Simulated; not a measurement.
# LiHPd: which structure is lowest, part 3 of 4

2 trial structures of LiHPd are relaxed, then compared.

DFT PBE, scalar-relativistic, plane waves, PAW. The steps go on from the part before.

### 7 Rough relaxation on the coarse mesh (candidate B)

input.yaml reads:

```yaml
crystal:
  lattice:
    - [3.356500703, 0.0, 0.0]
    - [0.0, 3.356500703, 0.0]
    - [0.0, 0.0, 5.5679055407]
  atoms:
    - { symbol: Li, position: [0.0, 0.5, 0.353] }
    - { symbol: Li, position: [0.5, 0.0, 0.647] }
    - { symbol: H, position: [0.0, 0.0, 0.0] }
    - { symbol: H, position: [0.5, 0.5, 0.0] }
    - { symbol: Pd, position: [0.0, 0.5, 0.7783] }
    - { symbol: Pd, position: [0.5, 0.0, 0.2217] }
basis:
  ecutwfc: 420
kpoints:
  mp_grid: { grid: [6, 6, 4] }
hamiltonian:
  xc: pbe
scf:
  occupations: { method: gaussian, width: 0.1 }
  lower_state_search: "off"
output:
  forces: true
  stress: true
  eigenvalues: true
relax:
  adjacent_minimum: "off"
  f_tol: 0.04
  max_steps: 70
  cell: { stress_tol: 0.4 }
```

Launch:

```console
dft run input.yaml --threads 1 --pin off --max-ram 2560MiB --backend cpu --events-out ev --progress --plain --runs-dir out
```

The log of the run:

```text
Warning: RAYON_NUM_THREADS=1 ignored (pool sized by the plan → 1); use --threads N
Engine: dft, aarch64-unknown-linux-gnu
Pseudopotentials: kind: paw
Pseudopotential: Li, paw, valence charge 3, recommended cutoff 420 eV (normal), Li.paw
Pseudopotential: H, paw, valence charge 1, recommended cutoff 420 eV (normal), H.paw
Pseudopotential: Pd, paw, valence charge 18, recommended cutoff 420 eV (normal), Pd.paw
Functional definition: PBE
  parameter kappa = 0.804
  parameter beta = 0.06672455060314922
  exchange = pbe_x(kappa = kappa, mu = beta*pi^2/3)
  correlation = pbe_c(beta = beta)
Crystal: 6 atoms, lattice volume = 62.729 Å³
Basis set: ecut = 420 eV, 1243 PW (Γ), exchange–correlation on 48×48×80 points (8 copies of the dense FFT grid, shifted against one another)
Bands: 28, of which v1, the nominal top of the filled ones, is band 22 counted from 1 (21 counted from 0)
Symmetry: 16 space group operations
Space group: P4/nmm (ITA 129), of the structure as read, at distance tolerance 4.0e-5 Å
k-points: 30 of 144
Non-local potential: Li, projectors of the file, l = 0: 3, l = 1: 2, l = 2: 1
Non-local potential: H, projectors of the file, l = 0: 2, l = 1: 1
Non-local potential: Pd, projectors of the file, l = 0: 2, l = 1: 2, l = 2: 2, l = 3: 1
PAW form: soft (Blöchl's): semilocal exchange-correlation on the pseudo side does not see the compensation charge
PAW one-centre angular grid: Li, 110 points (default); XC on 64 Gauss nodes
PAW one-centre angular grid: H, 110 points (default); XC on 64 Gauss nodes
PAW one-centre angular grid: Pd, 590 points (default); XC on 64 Gauss nodes
Initial density: superposition of atomic densities (neutral atoms: chi_scale 0, normalization atom), corrected by the library's trained network
Initial wavefunctions: pseudopotential atomic-orbital guess
Functional: x = pbe(κ = 0.804, μ = 0.2195149727645171), c = pbe(β = 0.06672455060314922)
SCF iter   1: F=—  HF=-14387.084405 eV  |F-HF|=—  |Δ(HF+E_count)|=         —  Δρ=3.43e-3  dr2=8.95e-3  ethr=1.77e-3  ⟨swp⟩=5.5  Hψ=3453  notcnv=0
preconditioner: auto → Kerker (q_TF=auto, 2.572 Å⁻¹)  [metal: Δε(μ)=0.005 eV  Ē_g=7.763 eV  σ=0.100 eV  W_gap=0.03  n_scr=16 (ndim 8)  ℏωp=23.0 eV  f_vac=0.000  D(μ)=2.45/eV (n_scr^D=20)]
SCF iter   2: F=—  HF=-14387.084913 eV  |F-HF|=—  |Δ(HF+E_count)|=   5.08e-4  Δρ=1.88e-3  dr2=4.06e-3  ethr=2.03e-5  ⟨swp⟩=1.2  Hψ=1120  notcnv=0
SCF iter   3: F=—  HF=-14387.084693 eV  |F-HF|=—  |Δ(HF+E_count)|=   2.20e-4  Δρ=4.07e-4  dr2=2.21e-4  ethr=9.22e-6  ⟨swp⟩=2.3  Hψ=1088  notcnv=0
SCF iter   4: F=—  HF=-14387.084661 eV  |F-HF|=—  |Δ(HF+E_count)|=   3.19e-5  Δρ=1.54e-4  dr2=1.76e-5  ethr=5.02e-7  ⟨swp⟩=2.2  Hψ=1038  notcnv=0
SCF iter   5: F=—  HF=-14387.084752 eV  |F-HF|=—  |Δ(HF+E_count)|=   9.09e-5  Δρ=4.59e-5  dr2=1.87e-6  ethr=4.00e-8  ⟨swp⟩=2.1  Hψ=1183  notcnv=0
SCF iter   6: F=—  HF=-14387.084752 eV  |F-HF|=—  |Δ(HF+E_count)|=   9.44e-8  Δρ=1.55e-5  dr2=1.66e-7  ethr=4.25e-9  ⟨swp⟩=2.0  Hψ=1077  notcnv=0
SCF iter   7: F=-14387.084752 eV  HF=-14387.084752 eV  |F-HF|=6.80e-10  |Δ(HF+E_count)|=   2.51e-8  Δρ=4.05e-6  dr2=1.45e-8  ethr=2.27e-10  ⟨swp⟩=6.7  Hψ=2890  notcnv=0
SCF 1 converged in 7 iterations: F = -14387.084752 eV  dr2 = 1.45e-8
relax step   1: F+E_penalty+E_count = -14387.08475169 eV  Δ(F+E_penalty+E_count) = +0.000e0 eV  max|allowed force component| = 2.288e0 eV/Å  Δτ_max = 0.0000 Å  P = -0.961 GPa  Ω = 62.729 Å³  (7 SCF iters, dr2 threshold 1.00e-7 eV, accepted)
Crystal: 6 atoms, lattice volume = 60.683 Å³
Basis set: ecut = 420 eV, 1193 PW (Γ), exchange–correlation on 48×48×80 points (8 copies of the dense FFT grid, shifted against one another)
Initial density: handed on by an earlier stage of this run
Initial wavefunctions: those handed on with the density
iter 1 solved again at ethr=9.40e-4 eV; its pass at ethr=3.10e-3 eV (dr2=4.14e-1 eV) is discarded
SCF iter   1: F=—  HF=-14387.919234 eV  |F-HF|=—  |Δ(HF+E_count)|=         —  Δρ=2.64e-2  dr2=4.09e-1  ethr=9.40e-4  ⟨swp⟩=1.0  Hψ=4208  notcnv=0
preconditioner: auto → Kerker (q_TF=auto, 2.586 Å⁻¹)  [metal: Δε(μ)=0.036 eV  Ē_g=8.183 eV  σ=0.100 eV  W_gap=0.20  n_scr=16 (ndim 8)  ℏωp=23.4 eV  f_vac=0.000  D(μ)=2.48/eV (n_scr^D=20)]
SCF iter   2: F=—  HF=-14387.848956 eV  |F-HF|=—  |Δ(HF+E_count)|=   7.03e-2  Δρ=1.40e-2  dr2=1.12e-1  ethr=9.29e-4  ⟨swp⟩=2.0  Hψ=982  notcnv=0
SCF iter   3: F=—  HF=-14387.822777 eV  |F-HF|=—  |Δ(HF+E_count)|=   2.62e-2  Δρ=1.72e-3  dr2=9.72e-4  ethr=2.54e-4  ⟨swp⟩=2.0  Hψ=1314  notcnv=0
SCF iter   4: F=—  HF=-14387.823009 eV  |F-HF|=—  |Δ(HF+E_count)|=   2.32e-4  Δρ=5.47e-4  dr2=1.59e-4  ethr=2.21e-6  ⟨swp⟩=2.9  Hψ=1370  notcnv=0
SCF iter   5: F=—  HF=-14387.823085 eV  |F-HF|=—  |Δ(HF+E_count)|=   7.65e-5  Δρ=1.69e-4  dr2=2.20e-5  ethr=3.61e-7  ⟨swp⟩=2.4  Hψ=1188  notcnv=0
SCF iter   6: F=—  HF=-14387.823086 eV  |F-HF|=—  |Δ(HF+E_count)|=   7.97e-7  Δρ=8.02e-5  dr2=5.25e-6  ethr=5.01e-8  ⟨swp⟩=2.8  Hψ=1391  notcnv=0
SCF iter   7: F=-14387.823085 eV  HF=-14387.823086 eV  |F-HF|=2.27e-7  |Δ(HF+E_count)|=   5.31e-7  Δρ=1.91e-5  dr2=3.67e-7  ethr=1.36e-9  ⟨swp⟩=2.6  Hψ=2983  notcnv=0
the search or the solves at the SCF's close seem to have found levels that the self-consistency loop had missed (the run counts 2). By its estimate they hold under 1e-12 electrons; where the run keeps them, the occupations were computed again with them
SCF 2 converged in 7 iterations: F = -14387.823085 eV  dr2 = 3.67e-7
relax step   2: F+E_penalty+E_count = -14387.82308528 eV  Δ(F+E_penalty+E_count) = -7.383e-1 eV  max|allowed force component| = 1.214e0 eV/Å  Δτ_max = 0.1949 Å  P = +3.126 GPa  Ω = 60.683 Å³  energy of the carried Pulay correction = +1.150e-3 eV  (7 SCF iters, dr2 threshold 6.00e-7 eV, accepted)
Crystal: 6 atoms, lattice volume = 63.045 Å³
Basis set: ecut = 420 eV, 1245 PW (Γ), exchange–correlation on 48×48×80 points (8 copies of the dense FFT grid, shifted against one another)
iter 1 solved again at ethr=7.59e-4 eV; its pass at ethr=3.10e-3 eV (dr2=3.34e-1 eV) is discarded
SCF iter   1: F=—  HF=-14388.217424 eV  |F-HF|=—  |Δ(HF+E_count)|=         —  Δρ=2.52e-2  dr2=3.35e-1  ethr=7.59e-4  ⟨swp⟩=1.0  Hψ=4426  notcnv=0
preconditioner: auto → Kerker (q_TF=auto, 2.570 Å⁻¹)  [metal: Δε(μ)=0.068 eV  Ē_g=8.349 eV  σ=0.100 eV  W_gap=0.37  n_scr=16 (ndim 8)  ℏωp=22.9 eV  f_vac=0.000  D(μ)=2.07/eV (n_scr^D=16)]
SCF iter   2: F=—  HF=-14388.153810 eV  |F-HF|=—  |Δ(HF+E_count)|=   6.36e-2  Δρ=1.41e-2  dr2=1.08e-1  ethr=7.59e-4  ⟨swp⟩=1.7  Hψ=905  notcnv=0
SCF iter   3: F=—  HF=-14388.125225 eV  |F-HF|=—  |Δ(HF+E_count)|=   2.86e-2  Δρ=1.78e-3  dr2=2.77e-3  ethr=2.44e-4  ⟨swp⟩=2.0  Hψ=1333  notcnv=0
SCF iter   4: F=—  HF=-14388.125295 eV  |F-HF|=—  |Δ(HF+E_count)|=   6.99e-5  Δρ=7.86e-4  dr2=1.00e-3  ethr=6.29e-6  ⟨swp⟩=2.0  Hψ=1408  notcnv=0
SCF iter   5: F=—  HF=-14388.125198 eV  |F-HF|=—  |Δ(HF+E_count)|=   9.66e-5  Δρ=3.38e-4  dr2=1.23e-4  ethr=2.28e-6  ⟨swp⟩=1.2  Hψ=852  notcnv=0
SCF iter   6: F=—  HF=-14388.125158 eV  |F-HF|=—  |Δ(HF+E_count)|=   4.02e-5  Δρ=1.52e-4  dr2=1.80e-5  ethr=2.81e-7  ⟨swp⟩=2.0  Hψ=1136  notcnv=0
SCF iter   7: F=—  HF=-14388.125156 eV  |F-HF|=—  |Δ(HF+E_count)|=   2.57e-6  Δρ=3.05e-5  dr2=6.99e-7  ethr=4.09e-8  ⟨swp⟩=2.3  Hψ=1113  notcnv=0
SCF iter   8: F=-14388.125156 eV  HF=-14388.125156 eV  |F-HF|=1.81e-9  |Δ(HF+E_count)|=   3.11e-9  Δρ=6.07e-6  dr2=1.93e-8  ethr=1.36e-9  ⟨swp⟩=5.1  Hψ=3164  notcnv=0
SCF 3 converged in 8 iterations: F = -14388.125156 eV  dr2 = 1.93e-8
relax step   3: F+E_penalty+E_count = -14388.12515553 eV  Δ(F+E_penalty+E_count) = -3.021e-1 eV  max|allowed force component| = 1.103e-1 eV/Å  Δτ_max = 0.1956 Å  P = +3.937 GPa  Ω = 63.045 Å³  energy of the carried Pulay correction = -1.743e-4 eV  (8 SCF iters, dr2 threshold 6.00e-7 eV, accepted)
Crystal: 6 atoms, lattice volume = 68.638 Å³
Basis set: ecut = 420 eV, 1327 PW (Γ), exchange–correlation on 48×48×80 points (8 copies of the dense FFT grid, shifted against one another)
iter 1 solved again at ethr=7.34e-4 eV; its pass at ethr=3.10e-3 eV (dr2=3.23e-1 eV) is discarded
SCF iter   1: F=—  HF=-14388.252400 eV  |F-HF|=—  |Δ(HF+E_count)|=         —  Δρ=1.55e-2  dr2=3.26e-1  ethr=7.34e-4  ⟨swp⟩=1.0  Hψ=4111  notcnv=0
preconditioner: auto → Kerker (q_TF=auto, 2.533 Å⁻¹)  [metal: Δε(μ)=0.030 eV  Ē_g=8.071 eV  σ=0.100 eV  W_gap=0.17  n_scr=20 (ndim 8)  ℏωp=22.0 eV  f_vac=0.000  D(μ)=2.44/eV (n_scr^D=20)]
SCF iter   2: F=—  HF=-14388.206855 eV  |F-HF|=—  |Δ(HF+E_count)|=   4.55e-2  Δρ=8.43e-3  dr2=1.16e-1  ethr=7.34e-4  ⟨swp⟩=1.2  Hψ=849  notcnv=0
SCF iter   3: F=—  HF=-14388.181369 eV  |F-HF|=—  |Δ(HF+E_count)|=   2.55e-2  Δρ=2.07e-3  dr2=1.34e-2  ethr=2.65e-4  ⟨swp⟩=1.5  Hψ=886  notcnv=0
SCF iter   4: F=—  HF=-14388.178962 eV  |F-HF|=—  |Δ(HF+E_count)|=   2.41e-3  Δρ=8.81e-4  dr2=1.22e-3  ethr=3.05e-5  ⟨swp⟩=1.4  Hψ=948  notcnv=0
SCF iter   5: F=—  HF=-14388.178794 eV  |F-HF|=—  |Δ(HF+E_count)|=   1.68e-4  Δρ=2.57e-4  dr2=3.14e-5  ethr=2.77e-6  ⟨swp⟩=2.1  Hψ=1181  notcnv=0
SCF iter   6: F=—  HF=-14388.178712 eV  |F-HF|=—  |Δ(HF+E_count)|=   8.21e-5  Δρ=9.74e-5  dr2=5.81e-6  ethr=7.13e-8  ⟨swp⟩=2.2  Hψ=1354  notcnv=0
SCF iter   7: F=-14388.178712 eV  HF=-14388.178712 eV  |F-HF|=4.58e-8  |Δ(HF+E_count)|=   5.81e-8  Δρ=2.52e-5  dr2=5.03e-7  ethr=1.36e-9  ⟨swp⟩=4.3  Hψ=3384  notcnv=0
SCF 4 converged in 7 iterations: F = -14388.178712 eV  dr2 = 5.03e-7
relax step   4: F+E_penalty+E_count = -14388.17871228 eV  Δ(F+E_penalty+E_count) = -5.356e-2 eV  max|allowed force component| = 1.767e-1 eV/Å  Δτ_max = 0.0629 Å  P = -1.308 GPa  Ω = 68.638 Å³  energy of the carried Pulay correction = -3.121e-3 eV  (7 SCF iters, dr2 threshold 6.00e-7 eV, accepted)
Crystal: 6 atoms, lattice volume = 67.927 Å³
Basis set: ecut = 420 eV, 1295 PW (Γ), exchange–correlation on 48×48×80 points (8 copies of the dense FFT grid, shifted against one another)
iter 1 solved again at ethr=7.84e-5 eV; its pass at ethr=3.10e-3 eV (dr2=3.45e-2 eV) is discarded
SCF iter   1: F=—  HF=-14388.192360 eV  |F-HF|=—  |Δ(HF+E_count)|=         —  Δρ=5.05e-3  dr2=3.51e-2  ethr=7.84e-5  ⟨swp⟩=1.0  Hψ=3897  notcnv=0
preconditioner: auto → Kerker (q_TF=auto, 2.538 Å⁻¹)  [metal: Δε(μ)=0.092 eV  Ē_g=7.949 eV  σ=0.100 eV  W_gap=0.47  n_scr=20 (ndim 8)  ℏωp=22.1 eV  f_vac=0.000  D(μ)=2.14/eV (n_scr^D=16)]
SCF iter   2: F=—  HF=-14388.187446 eV  |F-HF|=—  |Δ(HF+E_count)|=   4.91e-3  Δρ=2.52e-3  dr2=1.05e-2  ethr=7.84e-5  ⟨swp⟩=1.0  Hψ=840  notcnv=0
SCF iter   3: F=—  HF=-14388.185419 eV  |F-HF|=—  |Δ(HF+E_count)|=   2.03e-3  Δρ=4.43e-4  dr2=4.59e-4  ethr=2.38e-5  ⟨swp⟩=2.3  Hψ=1141  notcnv=0
SCF iter   4: F=—  HF=-14388.185300 eV  |F-HF|=—  |Δ(HF+E_count)|=   1.19e-4  Δρ=1.82e-4  dr2=6.79e-5  ethr=1.04e-6  ⟨swp⟩=1.5  Hψ=878  notcnv=0
SCF iter   5: F=—  HF=-14388.185282 eV  |F-HF|=—  |Δ(HF+E_count)|=   1.72e-5  Δρ=7.48e-5  dr2=9.67e-6  ethr=1.54e-7  ⟨swp⟩=1.3  Hψ=888  notcnv=0
SCF iter   6: F=-14388.185281 eV  HF=-14388.185281 eV  |F-HF|=1.23e-7  |Δ(HF+E_count)|=   1.65e-6  Δρ=2.95e-5  dr2=4.06e-7  ethr=1.36e-9  ⟨swp⟩=3.4  Hψ=3252  notcnv=0
SCF 5 converged in 6 iterations: F = -14388.185281 eV  dr2 = 4.06e-7
relax step   5: F+E_penalty+E_count = -14388.18528062 eV  Δ(F+E_penalty+E_count) = -6.568e-3 eV  max|allowed force component| = 3.235e-2 eV/Å  Δτ_max = 0.0236 Å  P = +0.046 GPa  Ω = 67.927 Å³  energy of the carried Pulay correction = -2.761e-3 eV  (6 SCF iters, dr2 threshold 6.00e-7 eV, accepted)
Initial wavefunctions: pseudopotential atomic-orbital guess (no wavefunctions were taken with the density)
iter 1 solved again at ethr=2.40e-8 eV; its pass at ethr=3.10e-3 eV (dr2=1.06e-5 eV) is discarded
SCF iter   1: F=—  HF=-14388.188049 eV  |F-HF|=—  |Δ(HF+E_count)|=         —  Δρ=4.76e-4  dr2=6.11e-6  ethr=2.40e-8  ⟨swp⟩=2.9  Hψ=5283  notcnv=0
preconditioner: auto → Kerker (q_TF=auto, 2.538 Å⁻¹)  [metal: Δε(μ)=0.090 eV  Ē_g=7.989 eV  σ=0.100 eV  W_gap=0.47  n_scr=20 (ndim 8)  ℏωp=22.1 eV  f_vac=0.000  D(μ)=2.10/eV (n_scr^D=16)]
SCF iter   2: F=—  HF=-14388.188575 eV  |F-HF|=—  |Δ(HF+E_count)|=   5.27e-4  Δρ=2.44e-4  dr2=1.76e-6  ethr=1.39e-8  ⟨swp⟩=2.3  Hψ=1221  notcnv=0
SCF iter   3: F=—  HF=-14388.188759 eV  |F-HF|=—  |Δ(HF+E_count)|=   1.84e-4  Δρ=6.40e-6  dr2=1.68e-8  ethr=4.00e-9  ⟨swp⟩=2.1  Hψ=1197  notcnv=0
iter 4 did not close the SCF: its close was put off for the readings that it lacked (scf_convergence_deferred on its scf_iter line)
SCF iter   4: F=-14388.188759 eV  HF=-14388.188759 eV  |F-HF|=3.33e-9  |Δ(HF+E_count)|=   1.13e-8  Δρ=2.07e-6  dr2=3.05e-9  ethr=3.83e-11  ⟨swp⟩=2.1  Hψ=1127  notcnv=0
iter 5 did not close the SCF: its close was put off for the readings that it lacked (scf_convergence_deferred on its scf_iter line)
SCF iter   5: F=-14388.188759 eV  HF=-14388.188759 eV  |F-HF|=3.82e-11  |Δ(HF+E_count)|=   3.58e-9  Δρ=6.12e-7  dr2=3.97e-10  ethr=6.93e-12  ⟨swp⟩=2.3  Hψ=1218  notcnv=0
SCF iter   6: F=-14388.188759 eV  HF=-14388.188759 eV  |F-HF|=3.46e-11  |Δ(HF+E_count)|=  4.73e-11  Δρ=1.90e-7  dr2=4.82e-11  ethr=1.00e-12  ⟨swp⟩=1.4  Hψ=2284  notcnv=0
SCF 6 converged in 6 iterations: F = -14388.188759 eV  dr2 = 4.82e-11
relax step   6: F+E_penalty+E_count = -14388.18875916 eV  Δ(F+E_penalty+E_count) = -3.479e-3 eV  max|allowed force component| = 3.062e-2 eV/Å  Δτ_max = 0.0000 Å  P = +0.080 GPa  Ω = 67.927 Å³  stress off target by 1.34e-1 GPa  SCF on the basis re-selected at this cell (its energy is not comparable with the rows above)  (6 SCF iters)
basis re-selected at this cell: Δ(F+E_penalty+E_count) = -3.479e-3 eV, ΔP = +0.034 GPa vs the last step (what re-selecting the basis moved, of the pressure what is left beyond the Pulay correction that the steps carried, after the strain that the cell walked since its last selection, with what the two solves' SCF thresholds leave and, on support functions, any second-order correction that the steps lacked; it is no measure of the basis error at this ecutwfc). This SCF's stress stands 1.34e-1 GPa from its target on what of the cell is left free (relax.cell.stress_tol is 4.00e-1 GPa) and its largest allowed force component is 3.06e-2 eV/Å (relax.f_tol is 4.00e-2 eV/Å): within both
SCF converged after 6 iterations
Free energy (F): -14388.188759 eV
Harris-Foulkes:  -14388.188759 eV  (|F-HF|=3.46e-11)
Internal energy: -14388.178273 eV  (E = F + TS)
E sigma→0 (E₀):  -14388.183516 eV
Entropy (-TS):   -0.010486 eV (-1.748 meV/atom)
Fermi energy:    9.985022 eV
--- Per-component energies (eV) ---
  E_band       = -772.410785
  E_kinetic    = 1100.535018
  E_local      = -6254.696138  (includes V_loc(G=0)·N_el)
  E_nonlocal   = 371.888652
  E_hartree    = 2586.058861
  E_xc         = -376.764575
  E_vxc        = -474.170871  (∫ρ·V_xc dr)
  E_paw        = -7545.233919  (= ΣΔE_a)
  E_vpaw       = -688.083860  (= ΣTr[D̂ρ^β])
  E_aug_tail   = -0.001452  (compensation charges beyond the density's cutoff)
  E_ewald      = -4269.964721
  E_smearing   = -0.010486  (= −TS)
  E_closure    = 0.000000  (closes the sum)
  Σ components = -14388.188759   (vs F -14388.188759, Δ=0.00e0)
--- Forces (eV/Å), atoms counted from 1 ---
  atom   1  Li     0.00000000     0.00000000    -0.00923879
  atom   2  Li    -0.00000000    -0.00000000     0.00923879
  atom   3  H      0.00000000    -0.00000000    -0.00000000
  atom   4  H     -0.00000000     0.00000000     0.00000000
  atom   5  Pd    -0.00000000    -0.00000000    -0.03062300
  atom   6  Pd     0.00000000     0.00000000     0.03062300
  max |Σ_I F_I| component: 3.47e-18 eV/Å
--- Stress (GPa, compression-positive) ---
        0.053238       0.000000      -0.000000
        0.000000       0.053238      -0.000000
       -0.000000      -0.000000       0.134310
  P = ⅓ Tr σ = 0.0803 GPa (0.803 kbar)
--- Band table (eV; the first three rows and the last of 30) ---
  k-point 0: bands = ["-74.6199", "-74.6011", "-40.4314", "-40.4314", "-40.3518", "-40.3518", "-40.3460", "-40.2898", "-35.9929", "-35.9744", "0.7520", "2.7214", "5.5877", "6.6294", "6.6294", "6.6942", "6.7190", "7.1013", "7.6684", "7.6684", "8.2335", "9.7566", "9.9423", "14.4228", "14.4228", "14.9062", "18.1208", "19.1032"]
  k-point 1: bands = ["-74.6199", "-74.6011", "-40.4314", "-40.4314", "-40.3518", "-40.3518", "-40.3459", "-40.2901", "-35.9925", "-35.9746", "0.7797", "2.7270", "5.5695", "6.6505", "6.6505", "6.6967", "6.7266", "7.0826", "7.6074", "7.6074", "8.2300", "8.3188", "12.0358", "14.9057", "14.9057", "14.9170", "17.6095", "18.4165"]
  k-point 2: bands = ["-74.6199", "-74.6011", "-40.4314", "-40.4314", "-40.3518", "-40.3518", "-40.3458", "-40.2904", "-35.9920", "-35.9748", "0.8082", "2.7327", "5.5501", "6.6739", "6.6739", "6.6991", "6.7421", "7.0639", "7.5453", "7.5453", "7.7596", "8.2266", "13.7093", "14.9279", "15.8555", "15.8555", "16.5062", "16.8792"]
  k-point 29: bands = ["-74.6094", "-74.6094", "-40.4611", "-40.4611", "-40.3518", "-40.3518", "-40.3152", "-40.3152", "-35.9810", "-35.9810", "3.4016", "3.4016", "5.5986", "5.5986", "6.7899", "6.7899", "7.4915", "7.4915", "7.6474", "7.6474", "8.5484", "8.5484", "12.1798", "12.1798", "12.6325", "12.6325", "15.0477", "15.0477"]
--- Relaxed structure (5 steps of the walk, 5 accepted, 1 SCFs on fresh bases) ---
  F+E_penalty+E_count = -14388.18875916 eV   max|allowed force component| = 3.062e-2 eV/Å   (the final SCF, on the basis selected at the relaxed cell)
  cell:  # Å, volume = 67.9272 Å³
    - [3.504078579420572, -1.2913853396457539e-33, 8.134710800918135e-34]
    - [-1.5252582751721503e-34, 3.504078579420572, 9.354917421055855e-34]
    - [-2.698840569283457e-34, 1.5518333273379877e-33, 5.532178682285555]
  atoms:
    - { symbol: Li, position: [-6.727699647956946e-33, 0.5000000000000001, 0.35431213736499384] }
    - { symbol: Li, position: [0.5000000000000001, 3.2992983348189713e-34, 0.6456878626350062] }
    - { symbol: H, position: [2.711162544699068e-33, -1.4344775368778137e-35, 8.308203570367861e-19] }
    - { symbol: H, position: [0.5000000000000001, 0.5000000000000001, 8.30820357036789e-19] }
    - { symbol: Pd, position: [4.246053509158328e-33, 0.5000000000000001, 0.8639421912669226] }
    - { symbol: Pd, position: [0.5000000000000001, -2.1517163053167206e-34, 0.13605780873307727] }
```

Wall time 20 s (1 thread of Arm Neoverse V1, shared host); peak memory 0.35 GiB.

Relaxation path:

```csv
step,E - E(step 1) (eV/cell),largest force component (eV/Å),pressure (GPa),volume (Å³)
1,0.0000,2.2883,-0.96,62.73
2,-0.7383,1.2144,3.13,60.68
3,-1.0404,0.1103,3.94,63.04
4,-1.0940,0.1767,-1.31,68.64
5,-1.1005,0.0323,0.05,67.93
6,-1.1040,0.0306,0.08,67.93
```

Step 1 is the start. Step 6 repeats the geometry before it on a plane-wave basis chosen anew for that cell, so its energy need not be comparable with the rows above.

|  | before | after | change |
| --- | --- | --- | --- |
| a (Å) | 3.357 | 3.504 | +4.4 % |
| b (Å) | 3.357 | 3.504 | +4.4 % |
| c (Å) | 5.568 | 5.532 | -0.6 % |
| volume (Å³/atom) | 10.45 | 11.32 | +8.3 % |
| shortest distance (Å) | 2.083 | 1.907 | -8.5 % |
| space group (0.01 Å) | P4/nmm | P4/nmm | same |

The run keeps the 16 symmetry operations of the start, so it could not have lowered the symmetry.

[end of part 3 of 4]
